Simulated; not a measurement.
# CH3CdCl (SMILES [CH3][Cd][Cl]) at MP2/def2-SVP (core potential)

Aim: the electronic atomisation energy of CH3CdCl at MP2/def2-SVP (core potential), from 5 runs. 

Program for the calculation: unnamed code.

42 further runs of the same task are left out: 4 that didn't finish, 38 set aside as unsound or not needed. Runs told in other sessions of the task aren't counted.

## 1. The molecule

The species is CH3CdCl (6 atoms), meant as a singlet with charge 0. SMILES: `[CH3][Cd][Cl]`. The coordinates come from a PBE0-D4/def2-TZVP relaxation.

Bond lengths: C1–Cd2 2.094 Å, Cd2–Cl3 2.292 Å, C1–H4 1.090 Å, C1–H5 1.090 Å, C1–H6 1.090 Å. Angles: C1–Cd2–Cl3 180.0°, Cd2–C1–H4 109.6°, Cd2–C1–H5 109.6°, Cd2–C1–H6 109.6°, H4–C1–H5 109.3°, H4–C1–H6 109.3°, H5–C1–H6 109.3°.

## 2. A single-point energy at MP2/def2-SVP (core potential)

File in.yaml:

```yaml
crystal:
  periodic: [false, false, false]
  atoms:
    - symbol: C
      position_ang: [-0.375000, 0.772500, -0.220900]
    - symbol: Cd
      position_ang: [0.516500, -1.055600, 0.276900]
    - symbol: Cl
      position_ang: [1.492700, -3.056900, 0.821800]
    - symbol: H
      position_ang: [-1.188500, 0.602900, -0.926000]
    - symbol: H
      position_ang: [-0.769800, 1.244100, 0.678700]
    - symbol: H
      position_ang: [0.366100, 1.428900, -0.676600]
basis:
  gaussian:
    orbitals: def2-SVP
accuracy: high
correlation:
  method: mp2
  frozen_orbitals: {C: 1, Cd: 0, Cl: 5, H: 0}
```

Started as:

```console
$ dft run in.yaml --threads 1 --pin off --max-ram 2610MiB --events-out events.jsonl --progress --plain --runs-dir runs
```

Log:

```text
Warning: RAYON_NUM_THREADS=1 ignored (pool sized by the plan → 1); use --threads N
Functional definition: HF
  name "HF"
  exchange = exact_x
  correlation = 0
1696 factors; integrals over basis functions are off by at most 7.9e-9 eV
mean field evaluation 1: about -18115.6864 eV, gradient 2.4e1 eV
mean field evaluation 2: about -18115.9101 eV, gradient 2.5e1 eV
mean field evaluation 4: about -18117.6434 eV, gradient 2.2e0 eV
mean field evaluation 8: about -18117.6615 eV, gradient 1.1e-1 eV
mean field evaluation 16: about -18117.6615 eV, gradient 2.9e-8 eV
mean field -18117.66154091 eV, -665.8117810364 hartree, gradient 2.9e-8 eV, S^2 0.000000; 0 other end points of the search recorded, 0 dependent functions left out
6 core orbitals not correlated: weight in the atoms' cores, before any rotation towards them, 1.000 or more for the frozen orbitals, at most 0.000 for the correlated occupied ones
reference -18117.66154091 eV, -665.8117810364 hartree; 17, 17 occupied and 55, 55 virtual orbitals, 1696 factors
second order -17.85529323 eV of doubles, -0.00000000 eV of singles
Total energy: -18135.51683414 eV, -666.4679509597 hartree
```

Wall time 1.8 s (1 thread of Arm Neoverse V2, shared host); peak memory 0.19 GiB.

## 3. The C atom, same level

File run.yaml:

```yaml
crystal:
  periodic: [false, false, false]
  atoms:
    - {symbol: C, position_ang: [0.000000, 0.000000, 0.000000]}
basis:
  gaussian:
    orbitals: def2-SVP
magnetization:
  spin_polarized: true
  initial_magnetization: 2
correlation:
  method: mp2
  frozen_orbitals: {C: 1}
accuracy: high
```

Run the same way, it converges to -37.69532 Eh (log not shown).

## 4. The Cd atom, same level

File job.yaml:

```yaml
crystal:
  periodic: [false, false, false]
  atoms:
    - symbol: Cd
      position_ang: [0.000000, 0.000000, 0.000000]
basis:
  gaussian: {orbitals: def2-SVP}
correlation: {method: mp2, frozen_orbitals: {Cd: 0}}
accuracy: high
```

Run the same way, it converges to -167.21023 Eh (log not shown).

## 5. The Cl atom at the same level

File molecule.yaml:

```yaml
crystal:
  periodic: [false, false, false]
  atoms:
    - symbol: Cl
      position_ang: [0.000000, 0.000000, 0.000000]
basis:
  gaussian:
    orbitals: def2-SVP
total_charge: 0
magnetization:
  spin_polarized: true
  initial_magnetization: 1
correlation:
  method: mp2
  frozen_orbitals: {Cl: 5}
accuracy: high
```

Run the same way, it converges to -459.42824 Eh (log not shown).

## 6. The H atom: a single-point energy at UHF/def2-SVP

File run.yaml:

```yaml
crystal:
  periodic: [false, false, false]
  atoms:
    - {symbol: H, position_ang: [0.000000, 0.000000, 0.000000]}
basis:
  gaussian:
    orbitals: def2-SVP
hamiltonian:
  xc: hf
total_charge: 0
accuracy: high
magnetization:
  spin_polarized: true
  initial_magnetization: 1
```

Run the same way, it converges to -0.49928 Eh (log not shown).

## 7. Outcome

At MP2/def2-SVP (core potential), 6 core orbitals frozen:

```
                                             quantity          value
                               molecule: total energy  -666.46795 Eh
molecule: correlation energy (6 core orbitals frozen)     -656.2 mEh
                                 C atom: total energy   -37.69532 Eh
   C atom: correlation energy (1 core orbital frozen)      -50.1 mEh
            C atom: ⟨S²⟩ of the reference determinant          2.007
                                Cd atom: total energy  -167.21023 Eh
                          Cd atom: correlation energy     -363.6 mEh
                                Cl atom: total energy  -459.42824 Eh
 Cl atom: correlation energy (5 core orbitals frozen)     -108.9 mEh
           Cl atom: ⟨S²⟩ of the reference determinant          0.755
                                 H atom: total energy    -0.49928 Eh
                                         H atom: ⟨S²⟩          0.750
                        electronic atomisation energy      17.315 eV
```

What this shows: Taking the molecule apart into free atoms costs 17.32 eV (399 kcal/mol), before zero-point energy and without spin-orbit coupling.
